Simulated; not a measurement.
# Ba: which structure is lowest, part 2 of 4

2 trial structures of Ba are relaxed, then compared.

DFT PBEsol, scalar-relativistic, plane waves, PAW.

### Step 3. A loose first relaxation (candidate A)

File input.yaml:

```yaml
crystal:
  lattice:
    - [2.5299473829, -8.025512846, 0.0]
    - [2.5299473829, 8.025512846, 0.0]
    - [0.0, 0.0, 6.6955707173]
  atoms:
    - { symbol: Ba, position: [0.098, 0.902, 0.91] }
    - { symbol: Ba, position: [0.598, 0.402, 0.59] }
    - { symbol: Ba, position: [0.902, 0.098, 0.09] }
    - { symbol: Ba, position: [0.402, 0.598, 0.41] }
basis:
  ecutwfc: 420
kpoints:
  mp_grid: { grid: [4, 4, 4] }
hamiltonian:
  xc: pbesol
scf:
  occupations: { method: gaussian, width: 0.1 }
  lower_state_search: "off"
output:
  forces: true
  stress: true
  eigenvalues: true
relax:
  adjacent_minimum: "off"
  f_tol: 0.04
  max_steps: 70
  cell: { stress_tol: 0.4 }
```

The program printed:

```text
Warning: RAYON_NUM_THREADS=1 ignored (pool sized by the plan → 1); use --threads N
Engine: dft, x86_64-unknown-linux-gnu
Pseudopotentials: kind: paw
Pseudopotential: Ba, paw, valence charge 10, recommended cutoff 420 eV (normal), Ba.paw
Functional definition: PBEsol
  exchange = pbesol_x
  correlation = pbesol_c
Crystal: 4 atoms, lattice volume = 271.895 Å³
Basis set: ecut = 420 eV, 5317 PW (Γ), exchange–correlation on 120×120×90 points (8 copies of the dense FFT grid, shifted against one another)
Bands: 24, of which v1, the nominal top of the filled ones, is band 20 counted from 1 (19 counted from 0)
Symmetry: 8 space group operations
Space group: Cmce (ITA 64), of the structure as read, at distance tolerance 6.5e-5 Å
k-points: 21 of 64
Non-local potential: Ba, projectors of the file, l = 0: 3, l = 1: 2, l = 2: 2, l = 3: 2
PAW form: soft (Blöchl's): semilocal exchange-correlation on the pseudo side does not see the compensation charge
PAW frozen core: Ba, regenerated for the run's functional, and the local potential with it (the file was generated under x = pbe(κ = 0.804, μ = 0.2195149727645171), c = pbe(β = 0.06672455060314922))
PAW one-centre angular grid: Ba, 194 points (default); XC on 64 Gauss nodes
Initial density: superposition of atomic densities (neutral atoms: chi_scale 0, normalization atom), corrected by the library's trained network
Initial wavefunctions: pseudopotential atomic-orbital guess
Functional: x = pbesol(κ = 0.804, μ = 0.12345679012345678), c = pbesol(β = 0.046)
SCF iter   1: F=—  HF=-23447.180729 eV  |F-HF|=—  |Δ(HF+E_count)|=         —  Δρ=3.07e-3  dr2=4.75e-2  ethr=1.77e-3  ⟨swp⟩=12.0  Hψ=3657  notcnv=0
preconditioner: auto → Kerker (q_TF=auto, 1.982 Å⁻¹)  [metal: Δε(μ)=0.016 eV  Ē_g=1.053 eV  σ=0.100 eV  W_gap=0.09  n_scr=40 (ndim 8)  ℏωp=6.4 eV  f_vac=0.000  D(μ)=12.28/eV (n_scr^D=102)]
SCF iter   2: F=—  HF=-23447.175914 eV  |F-HF|=—  |Δ(HF+E_count)|=   4.82e-3  Δρ=1.80e-3  dr2=1.78e-2  ethr=1.19e-4  ⟨swp⟩=1.3  Hψ=684  notcnv=0
SCF iter   3: F=—  HF=-23447.174166 eV  |F-HF|=—  |Δ(HF+E_count)|=   1.75e-3  Δρ=2.96e-4  dr2=2.88e-4  ethr=4.46e-5  ⟨swp⟩=3.0  Hψ=901  notcnv=0
SCF iter   4: F=—  HF=-23447.174267 eV  |F-HF|=—  |Δ(HF+E_count)|=   1.02e-4  Δρ=7.78e-5  dr2=3.54e-5  ethr=7.21e-7  ⟨swp⟩=2.0  Hψ=932  notcnv=0
SCF iter   5: F=—  HF=-23447.174314 eV  |F-HF|=—  |Δ(HF+E_count)|=   4.65e-5  Δρ=2.34e-5  dr2=3.83e-6  ethr=8.85e-8  ⟨swp⟩=3.0  Hψ=1003  notcnv=0
SCF iter   6: F=—  HF=-23447.174315 eV  |F-HF|=—  |Δ(HF+E_count)|=   7.50e-7  Δρ=5.62e-6  dr2=2.82e-7  ethr=9.58e-9  ⟨swp⟩=2.0  Hψ=593  notcnv=0
SCF iter   7: F=-23447.174315 eV  HF=-23447.174315 eV  |F-HF|=2.35e-9  |Δ(HF+E_count)|=   3.57e-8  Δρ=1.40e-6  dr2=1.52e-8  ethr=2.50e-10  ⟨swp⟩=8.2  Hψ=2427  notcnv=0
SCF 1 converged in 7 iterations: F = -23447.174315 eV  dr2 = 1.52e-8
relax step   1: F+E_penalty+E_count = -23447.17431454 eV  Δ(F+E_penalty+E_count) = +0.000e0 eV  max|allowed force component| = 1.059e0 eV/Å  Δτ_max = 0.0000 Å  P = -0.723 GPa  Ω = 271.895 Å³  (7 SCF iters, dr2 threshold 1.00e-7 eV, accepted)
Crystal: 4 atoms, lattice volume = 258.357 Å³
Basis set: ecut = 420 eV, 5043 PW (Γ), exchange–correlation on 120×120×90 points (8 copies of the dense FFT grid, shifted against one another)
Initial density: handed on by an earlier stage of this run
Initial wavefunctions: those handed on with the density
iter 1 solved again at ethr=8.31e-4 eV; its pass at ethr=3.10e-3 eV (dr2=3.32e-1 eV) is discarded
SCF iter   1: F=—  HF=-23448.204316 eV  |F-HF|=—  |Δ(HF+E_count)|=         —  Δρ=5.60e-3  dr2=3.35e-1  ethr=8.31e-4  ⟨swp⟩=1.0  Hψ=3492  notcnv=0
preconditioner: auto → Kerker (q_TF=auto, 1.999 Å⁻¹)  [metal: Δε(μ)=0.040 eV  Ē_g=1.149 eV  σ=0.100 eV  W_gap=0.22  n_scr=40 (ndim 8)  ℏωp=6.5 eV  f_vac=0.000  D(μ)=9.20/eV (n_scr^D=64)]
SCF iter   2: F=—  HF=-23448.169263 eV  |F-HF|=—  |Δ(HF+E_count)|=   3.51e-2  Δρ=3.51e-3  dr2=1.53e-1  ethr=8.31e-4  ⟨swp⟩=1.0  Hψ=504  notcnv=0
SCF iter   3: F=—  HF=-23448.144336 eV  |F-HF|=—  |Δ(HF+E_count)|=   2.49e-2  Δρ=4.97e-4  dr2=8.34e-4  ethr=3.81e-4  ⟨swp⟩=2.7  Hψ=696  notcnv=0
SCF iter   4: F=—  HF=-23448.145166 eV  |F-HF|=—  |Δ(HF+E_count)|=   8.30e-4  Δρ=1.60e-4  dr2=8.90e-5  ethr=2.08e-6  ⟨swp⟩=2.7  Hψ=931  notcnv=0
SCF iter   5: F=—  HF=-23448.145220 eV  |F-HF|=—  |Δ(HF+E_count)|=   5.37e-5  Δρ=4.91e-5  dr2=1.84e-5  ethr=2.22e-7  ⟨swp⟩=2.0  Hψ=904  notcnv=0
SCF iter   6: F=—  HF=-23448.145218 eV  |F-HF|=—  |Δ(HF+E_count)|=   2.21e-6  Δρ=1.43e-5  dr2=1.40e-6  ethr=4.60e-8  ⟨swp⟩=2.7  Hψ=901  notcnv=0
SCF iter   7: F=-23448.145218 eV  HF=-23448.145218 eV  |F-HF|=7.31e-8  |Δ(HF+E_count)|=   2.33e-7  Δρ=3.73e-6  dr2=1.28e-7  ethr=1.00e-9  ⟨swp⟩=8.5  Hψ=2695  notcnv=0
SCF 2 converged in 7 iterations: F = -23448.145218 eV  dr2 = 1.28e-7
relax step   2: F+E_penalty+E_count = -23448.14521786 eV  Δ(F+E_penalty+E_count) = -9.709e-1 eV  max|allowed force component| = 9.975e-1 eV/Å  Δτ_max = 0.1947 Å  P = -0.902 GPa  Ω = 258.357 Å³  energy of the carried Pulay correction = +8.503e-5 eV  (7 SCF iters, dr2 threshold 4.00e-7 eV, accepted)
Crystal: 4 atoms, lattice volume = 251.017 Å³
Basis set: ecut = 420 eV, 4911 PW (Γ), exchange–correlation on 120×120×90 points (8 copies of the dense FFT grid, shifted against one another)
iter 1 solved again at ethr=6.79e-4 eV; its pass at ethr=3.10e-3 eV (dr2=2.72e-1 eV) is discarded
SCF iter   1: F=—  HF=-23449.045766 eV  |F-HF|=—  |Δ(HF+E_count)|=         —  Δρ=5.18e-3  dr2=2.73e-1  ethr=6.79e-4  ⟨swp⟩=1.0  Hψ=3283  notcnv=0
preconditioner: auto → Kerker (q_TF=auto, 2.009 Å⁻¹)  [metal: Δε(μ)=0.027 eV  Ē_g=1.210 eV  σ=0.100 eV  W_gap=0.15  n_scr=40 (ndim 8)  ℏωp=6.6 eV  f_vac=0.000  D(μ)=6.12/eV (n_scr^D=44)]
SCF iter   2: F=—  HF=-23449.017829 eV  |F-HF|=—  |Δ(HF+E_count)|=   2.79e-2  Δρ=3.30e-3  dr2=1.28e-1  ethr=6.79e-4  ⟨swp⟩=1.0  Hψ=504  notcnv=0
SCF iter   3: F=—  HF=-23448.995197 eV  |F-HF|=—  |Δ(HF+E_count)|=   2.26e-2  Δρ=4.70e-4  dr2=6.03e-4  ethr=3.20e-4  ⟨swp⟩=2.2  Hψ=637  notcnv=0
SCF iter   4: F=—  HF=-23448.995849 eV  |F-HF|=—  |Δ(HF+E_count)|=   6.52e-4  Δρ=1.46e-4  dr2=9.44e-5  ethr=1.51e-6  ⟨swp⟩=2.7  Hψ=881  notcnv=0
SCF iter   5: F=—  HF=-23448.995894 eV  |F-HF|=—  |Δ(HF+E_count)|=   4.53e-5  Δρ=4.26e-5  dr2=1.01e-5  ethr=2.36e-7  ⟨swp⟩=2.3  Hψ=885  notcnv=0
SCF iter   6: F=—  HF=-23448.995893 eV  |F-HF|=—  |Δ(HF+E_count)|=   1.06e-6  Δρ=1.06e-5  dr2=4.63e-7  ethr=2.53e-8  ⟨swp⟩=2.5  Hψ=908  notcnv=0
SCF iter   7: F=-23448.995893 eV  HF=-23448.995893 eV  |F-HF|=1.23e-8  |Δ(HF+E_count)|=   1.82e-7  Δρ=2.44e-6  dr2=3.79e-8  ethr=1.00e-9  ⟨swp⟩=8.7  Hψ=2840  notcnv=0
SCF 3 converged in 7 iterations: F = -23448.995893 eV  dr2 = 3.79e-8
relax step   3: F+E_penalty+E_count = -23448.99589348 eV  Δ(F+E_penalty+E_count) = -8.507e-1 eV  max|allowed force component| = 7.852e-1 eV/Å  Δτ_max = 0.1949 Å  P = -0.864 GPa  Ω = 251.017 Å³  energy of the carried Pulay correction = +1.330e-4 eV  (7 SCF iters, dr2 threshold 4.00e-7 eV, accepted)
Crystal: 4 atoms, lattice volume = 244.233 Å³
Basis set: ecut = 420 eV, 4773 PW (Γ), exchange–correlation on 120×120×90 points (8 copies of the dense FFT grid, shifted against one another)
iter 1 solved again at ethr=8.66e-4 eV; its pass at ethr=3.10e-3 eV (dr2=3.46e-1 eV) is discarded
SCF iter   1: F=—  HF=-23449.672376 eV  |F-HF|=—  |Δ(HF+E_count)|=         —  Δρ=4.76e-3  dr2=3.52e-1  ethr=8.66e-4  ⟨swp⟩=1.0  Hψ=3269  notcnv=0
preconditioner: auto → Kerker (q_TF=auto, 2.018 Å⁻¹)  [metal: Δε(μ)=0.030 eV  Ē_g=1.250 eV  σ=0.100 eV  W_gap=0.17  n_scr=32 (ndim 8)  ℏωp=6.7 eV  f_vac=0.000  D(μ)=5.20/eV (n_scr^D=32)]
SCF iter   2: F=—  HF=-23449.639348 eV  |F-HF|=—  |Δ(HF+E_count)|=   3.30e-2  Δρ=2.98e-3  dr2=1.52e-1  ethr=8.66e-4  ⟨swp⟩=1.0  Hψ=505  notcnv=0
SCF iter   3: F=—  HF=-23449.616043 eV  |F-HF|=—  |Δ(HF+E_count)|=   2.33e-2  Δρ=3.28e-4  dr2=3.81e-4  ethr=3.79e-4  ⟨swp⟩=2.5  Hψ=645  notcnv=0
SCF iter   4: F=—  HF=-23449.616717 eV  |F-HF|=—  |Δ(HF+E_count)|=   6.74e-4  Δρ=1.44e-4  dr2=9.53e-5  ethr=9.54e-7  ⟨swp⟩=2.8  Hψ=1004  notcnv=0
SCF iter   5: F=—  HF=-23449.616722 eV  |F-HF|=—  |Δ(HF+E_count)|=   5.26e-6  Δρ=5.30e-5  dr2=3.61e-5  ethr=2.38e-7  ⟨swp⟩=2.0  Hψ=846  notcnv=0
SCF iter   6: F=—  HF=-23449.616716 eV  |F-HF|=—  |Δ(HF+E_count)|=   6.07e-6  Δρ=1.87e-5  dr2=3.81e-6  ethr=9.03e-8  ⟨swp⟩=2.5  Hψ=786  notcnv=0
SCF iter   7: F=-23449.616716 eV  HF=-23449.616716 eV  |F-HF|=8.66e-9  |Δ(HF+E_count)|=   6.71e-7  Δρ=2.35e-6  dr2=3.44e-8  ethr=1.00e-9  ⟨swp⟩=6.7  Hψ=3269  notcnv=0
SCF 4 converged in 7 iterations: F = -23449.616716 eV  dr2 = 3.44e-8
relax step   4: F+E_penalty+E_count = -23449.61671552 eV  Δ(F+E_penalty+E_count) = -6.208e-1 eV  max|allowed force component| = 4.052e-1 eV/Å  Δτ_max = 0.1949 Å  P = -0.618 GPa  Ω = 244.233 Å³  energy of the carried Pulay correction = +1.785e-4 eV  (7 SCF iters, dr2 threshold 4.00e-7 eV, accepted)
Crystal: 4 atoms, lattice volume = 234.507 Å³
Basis set: ecut = 420 eV, 4581 PW (Γ), exchange–correlation on 120×120×90 points (8 copies of the dense FFT grid, shifted against one another)
iter 1 solved again at ethr=1.01e-3 eV; its pass at ethr=3.10e-3 eV (dr2=4.03e-1 eV) is discarded
SCF iter   1: F=—  HF=-23449.996279 eV  |F-HF|=—  |Δ(HF+E_count)|=         —  Δρ=4.51e-3  dr2=4.10e-1  ethr=1.01e-3  ⟨swp⟩=1.0  Hψ=3759  notcnv=0
preconditioner: auto → Kerker (q_TF=auto, 2.032 Å⁻¹)  [metal: Δε(μ)=0.029 eV  Ē_g=1.271 eV  σ=0.100 eV  W_gap=0.16  n_scr=32 (ndim 8)  ℏωp=6.9 eV  f_vac=0.000  D(μ)=5.35/eV (n_scr^D=32)]
SCF iter   2: F=—  HF=-23449.957699 eV  |F-HF|=—  |Δ(HF+E_count)|=   3.86e-2  Δρ=2.77e-3  dr2=1.65e-1  ethr=1.01e-3  ⟨swp⟩=1.1  Hψ=507  notcnv=0
SCF iter   3: F=—  HF=-23449.934661 eV  |F-HF|=—  |Δ(HF+E_count)|=   2.30e-2  Δρ=4.21e-4  dr2=1.37e-3  ethr=4.11e-4  ⟨swp⟩=2.8  Hψ=845  notcnv=0
SCF iter   4: F=—  HF=-23449.934250 eV  |F-HF|=—  |Δ(HF+E_count)|=   4.11e-4  Δρ=1.82e-4  dr2=1.81e-4  ethr=3.42e-6  ⟨swp⟩=2.2  Hψ=898  notcnv=0
SCF iter   5: F=—  HF=-23449.934279 eV  |F-HF|=—  |Δ(HF+E_count)|=   2.93e-5  Δρ=4.49e-5  dr2=2.28e-5  ethr=4.52e-7  ⟨swp⟩=2.3  Hψ=827  notcnv=0
SCF iter   6: F=—  HF=-23449.934278 eV  |F-HF|=—  |Δ(HF+E_count)|=   1.36e-6  Δρ=1.71e-5  dr2=2.82e-6  ethr=5.70e-8  ⟨swp⟩=2.0  Hψ=705  notcnv=0
SCF iter   7: F=-23449.934278 eV  HF=-23449.934278 eV  |F-HF|=1.22e-8  |Δ(HF+E_count)|=   3.13e-7  Δρ=3.76e-6  dr2=3.22e-8  ethr=1.00e-9  ⟨swp⟩=10.6  Hψ=3330  notcnv=0
SCF 5 converged in 7 iterations: F = -23449.934278 eV  dr2 = 3.22e-8
relax step   5: F+E_penalty+E_count = -23449.93427770 eV  Δ(F+E_penalty+E_count) = -3.176e-1 eV  max|allowed force component| = 1.404e-1 eV/Å  Δτ_max = 0.1431 Å  P = -0.085 GPa  Ω = 234.507 Å³  energy of the carried Pulay correction = +2.459e-4 eV  (7 SCF iters, dr2 threshold 4.00e-7 eV, accepted)
Crystal: 4 atoms, lattice volume = 234.043 Å³
Basis set: ecut = 420 eV, 4605 PW (Γ), exchange–correlation on 120×120×90 points (8 copies of the dense FFT grid, shifted against one another)
iter 1 solved again at ethr=1.91e-4 eV; its pass at ethr=3.10e-3 eV (dr2=7.63e-2 eV) is discarded
SCF iter   1: F=—  HF=-23450.008700 eV  |F-HF|=—  |Δ(HF+E_count)|=         —  Δρ=2.11e-3  dr2=7.91e-2  ethr=1.91e-4  ⟨swp⟩=2.3  Hψ=4148  notcnv=0
preconditioner: auto → Kerker (q_TF=auto, 2.032 Å⁻¹)  [metal: Δε(μ)=0.016 eV  Ē_g=1.268 eV  σ=0.100 eV  W_gap=0.09  n_scr=36 (ndim 8)  ℏωp=6.9 eV  f_vac=0.000  D(μ)=5.11/eV (n_scr^D=36)]
SCF iter   2: F=—  HF=-23450.001367 eV  |F-HF|=—  |Δ(HF+E_count)|=   7.33e-3  Δρ=1.36e-3  dr2=3.64e-2  ethr=1.91e-4  ⟨swp⟩=1.2  Hψ=533  notcnv=0
SCF iter   3: F=—  HF=-23449.997291 eV  |F-HF|=—  |Δ(HF+E_count)|=   4.08e-3  Δρ=3.04e-4  dr2=1.89e-3  ethr=9.09e-5  ⟨swp⟩=2.0  Hψ=655  notcnv=0
SCF iter   4: F=—  HF=-23449.997368 eV  |F-HF|=—  |Δ(HF+E_count)|=   7.71e-5  Δρ=1.46e-4  dr2=2.94e-4  ethr=4.72e-6  ⟨swp⟩=2.2  Hψ=731  notcnv=0
SCF iter   5: F=—  HF=-23449.997360 eV  |F-HF|=—  |Δ(HF+E_count)|=   7.66e-6  Δρ=4.34e-5  dr2=2.82e-5  ethr=7.35e-7  ⟨swp⟩=2.6  Hψ=878  notcnv=0
SCF iter   6: F=—  HF=-23449.997358 eV  |F-HF|=—  |Δ(HF+E_count)|=   1.93e-6  Δρ=2.70e-5  dr2=5.20e-6  ethr=7.06e-8  ⟨swp⟩=2.1  Hψ=858  notcnv=0
SCF iter   7: F=—  HF=-23449.997357 eV  |F-HF|=—  |Δ(HF+E_count)|=   8.82e-7  Δρ=1.10e-5  dr2=8.67e-7  ethr=1.30e-8  ⟨swp⟩=2.6  Hψ=879  notcnv=0
SCF iter   8: F=-23449.997357 eV  HF=-23449.997357 eV  |F-HF|=9.61e-8  |Δ(HF+E_count)|=   1.54e-7  Δρ=4.25e-6  dr2=1.18e-7  ethr=1.00e-9  ⟨swp⟩=8.9  Hψ=2977  notcnv=0
SCF 6 converged in 8 iterations: F = -23449.997357 eV  dr2 = 1.18e-7
relax step   6: F+E_penalty+E_count = -23449.99735704 eV  Δ(F+E_penalty+E_count) = -6.308e-2 eV  max|allowed force component| = 1.963e-2 eV/Å  Δτ_max = 0.0606 Å  P = +0.030 GPa  Ω = 234.043 Å³  energy of the carried Pulay correction = +2.492e-4 eV  (8 SCF iters, dr2 threshold 4.00e-7 eV, accepted)
Basis set: ecut = 420 eV, 4605 PW (Γ), exchange–correlation on 108×108×96 points (8 copies of the dense FFT grid, shifted against one another)
Initial wavefunctions: pseudopotential atomic-orbital guess (no wavefunctions were taken with the density)
iter 1 solved again at ethr=3.47e-7 eV; its pass at ethr=3.10e-3 eV (dr2=1.39e-4 eV) is discarded
SCF iter   1: F=—  HF=-23449.997144 eV  |F-HF|=—  |Δ(HF+E_count)|=         —  Δρ=2.86e-5  dr2=2.89e-7  ethr=3.47e-7  ⟨swp⟩=4.0  Hψ=4333  notcnv=0
preconditioner: auto → Kerker (q_TF=auto, 2.032 Å⁻¹)  [metal: Δε(μ)=0.023 eV  Ē_g=1.267 eV  σ=0.100 eV  W_gap=0.13  n_scr=36 (ndim 8)  ℏωp=6.9 eV  f_vac=0.000  D(μ)=5.11/eV (n_scr^D=36)]
SCF iter   2: F=—  HF=-23449.997222 eV  |F-HF|=—  |Δ(HF+E_count)|=   7.81e-5  Δρ=1.49e-5  dr2=8.24e-8  ethr=7.23e-10  ⟨swp⟩=2.8  Hψ=956  notcnv=0
SCF iter   3: F=-23449.997222 eV  HF=-23449.997222 eV  |F-HF|=9.71e-10  |Δ(HF+E_count)|=   2.24e-7  Δρ=5.47e-7  dr2=1.92e-9  ethr=6.40e-12  ⟨swp⟩=5.2  Hψ=2834  notcnv=0
SCF 7 converged in 3 iterations: F = -23449.997222 eV  dr2 = 1.92e-9
relax step   7: F+E_penalty+E_count = -23449.99722226 eV  Δ(F+E_penalty+E_count) = +1.348e-4 eV  max|allowed force component| = 1.951e-2 eV/Å  Δτ_max = 0.0000 Å  P = +0.030 GPa  Ω = 234.043 Å³  stress off target by 2.44e-1 GPa  SCF on the basis re-selected at this cell (its energy is not comparable with the rows above)  (3 SCF iters)
basis re-selected at this cell: Δ(F+E_penalty+E_count) = +1.348e-4 eV, ΔP = -0.000 GPa vs the last step (what re-selecting the basis moved, of the pressure what is left beyond the Pulay correction that the steps carried, after the strain that the cell walked since its last selection, with what the two solves' SCF thresholds leave and, on support functions, any second-order correction that the steps lacked; it is no measure of the basis error at this ecutwfc). The dense FFT grid was sized anew with the basis: this SCF ran on 54×54×48 points, the steps before it on 60×60×45, so part of this shift can come from that change (see relax.cell in the input reference). This SCF's stress stands 2.44e-1 GPa from its target on what of the cell is left free (relax.cell.stress_tol is 4.00e-1 GPa) and its largest allowed force component is 1.95e-2 eV/Å (relax.f_tol is 4.00e-2 eV/Å): within both
SCF converged after 3 iterations
Free energy (F): -23449.997222 eV
Harris-Foulkes:  -23449.997222 eV  (|F-HF|=9.71e-10)
Internal energy: -23449.971682 eV  (E = F + TS)
E sigma→0 (E₀):  -23449.984452 eV
Entropy (-TS):   -0.025541 eV (-6.385 meV/atom)
Fermi energy:    6.211158 eV
--- Per-component energies (eV) ---
  E_band       = -319.658085
  E_kinetic    = 667.832681
  E_local      = -1460.678213  (includes V_loc(G=0)·N_el)
  E_nonlocal   = 234.226579
  E_hartree    = 460.732031
  E_xc         = -661.337407
  E_vxc        = -534.510248  (∫ρ·V_xc dr)
  E_paw        = -20562.076596  (= ΣΔE_a)
  E_vpaw       = -147.992985  (= ΣTr[D̂ρ^β])
  E_aug_tail   = -0.000008  (compensation charges beyond the density's cutoff)
  E_ewald      = -2129.276481
  E_core_change = 0.605733  (= ΣΔE_core)
  E_smearing   = -0.025541  (= −TS)
  E_closure    = -0.000000  (closes the sum)
  Σ components = -23449.997222   (vs F -23449.997222, Δ=0.00e0)
--- Forces (eV/Å), atoms counted from 1 ---
  atom   1  Ba     0.00000000    -0.01950796    -0.01008842
  atom   2  Ba     0.00000000    -0.01950796     0.01008842
  atom   3  Ba    -0.00000000     0.01950796     0.01008842
  atom   4  Ba    -0.00000000     0.01950796    -0.01008842
  max |Σ_I F_I| component: 5.55e-17 eV/Å
--- Stress (GPa, compression-positive) ---
       -0.154266       0.000000       0.000000
        0.000000      -0.000858       0.000000
        0.000000       0.000000       0.244014
  P = ⅓ Tr σ = 0.0296 GPa (0.296 kbar)
--- Band table (eV; the first three rows and the last of 21) ---
  k-point 0: bands = ["-22.5546", "-22.4909", "-22.4842", "-22.4268", "-8.0821", "-8.0773", "-7.9417", "-7.9244", "-7.6476", "-7.6214", "-7.4506", "-7.4277", "-7.3969", "-7.3658", "-7.3470", "-7.3063", "3.5308", "5.3408", "5.3838", "5.4872", "6.0760", "7.0030", "7.2779", "7.6047"]
  k-point 1: bands = ["-22.5444", "-22.4946", "-22.4816", "-22.4363", "-8.0598", "-7.9876", "-7.9456", "-7.8603", "-7.6196", "-7.5939", "-7.5048", "-7.4804", "-7.4569", "-7.4412", "-7.3562", "-7.3149", "3.8397", "5.2169", "5.6655", "5.7172", "6.2170", "6.8410", "7.1423", "7.1790"]
  k-point 2: bands = ["-22.5196", "-22.5196", "-22.4590", "-22.4590", "-8.0052", "-8.0052", "-7.7523", "-7.7523", "-7.6564", "-7.6564", "-7.5510", "-7.5510", "-7.5262", "-7.5262", "-7.3357", "-7.3357", "4.5886", "4.5886", "6.1646", "6.1646", "6.3099", "6.3099", "7.3111", "7.3111"]
  k-point 20: bands = ["-22.4964", "-22.4964", "-22.4826", "-22.4826", "-7.7750", "-7.7750", "-7.7103", "-7.7103", "-7.6973", "-7.6973", "-7.5955", "-7.5955", "-7.5941", "-7.5941", "-7.4804", "-7.4804", "5.3096", "5.3096", "5.3459", "5.3459", "6.5708", "6.5708", "7.3282", "7.3282"]
--- Relaxed structure (6 steps of the walk, 6 accepted, 1 SCFs on fresh bases) ---
  F+E_penalty+E_count = -23449.99722226 eV   max|allowed force component| = 1.951e-2 eV/Å   (the final SCF, on the basis selected at the relaxed cell)
  cell:  # Å, volume = 234.0425 Å³
    - [2.224879908898579, -7.514441748653539, 3.199319053757961e-34]
    - [2.224879908898579, 7.514441748653539, -3.4974531515175624e-33]
    - [-4.205027363445069e-33, -1.5923949094625724e-33, 6.999410625909482]
  atoms:
    - { symbol: Ba, position: [0.12884432379464067, 0.8711556762053594, 1.0004418794919372] }
    - { symbol: Ba, position: [0.6288443237946407, 0.3711556762053593, 0.4995581205080629] }
    - { symbol: Ba, position: [0.8711556762053594, 0.12884432379464067, -0.0004418794919370234] }
    - { symbol: Ba, position: [0.3711556762053593, 0.6288443237946407, 0.5004418794919371] }
```

Run time: 51 s. Hardware: 1 thread of an x86-64 CPU, shared host; peak memory 0.68 GiB.

The steps of the relaxation:

| step | energy from step 1 (eV/cell) | largest force component (eV/Å) | pressure (GPa) | volume (Å³) |
| --- | --- | --- | --- | --- |
| 1 | 0.0000 | 1.0587 | -0.72 | 271.90 |
| 2 | -0.9709 | 0.9975 | -0.90 | 258.36 |
| 3 | -1.8216 | 0.7852 | -0.86 | 251.02 |
| 4 | -2.4424 | 0.4052 | -0.62 | 244.23 |
| 5 | -2.7600 | 0.1404 | -0.09 | 234.51 |
| 6 | -2.8230 | 0.0196 | 0.03 | 234.04 |
| 7 | -2.8229 | 0.0195 | 0.03 | 234.04 |

Step 1 is the start. Step 7 repeats the geometry before it on a plane-wave basis chosen anew for that cell, so its energy need not be comparable with the rows above.

Lengths and angles in the start's conventional setting:

|  | before | after | change |
| --- | --- | --- | --- |
| a (Å) | 5.060 | 4.450 | -12.1 % |
| b (Å) | 16.051 | 15.029 | -6.4 % |
| c (Å) | 6.696 | 6.999 | +4.5 % |
| volume (Å³/atom) | 67.97 | 58.51 | -13.9 % |
| shortest distance (Å) | 3.315 | 3.873 | +16.8 % |
| space group (0.01 Å) | Cmce | Cmce | same |

Forces and stress were held to the start's 8 operations: a distortion of lower symmetry was not tested.

(Continued in part 3 of 4.)
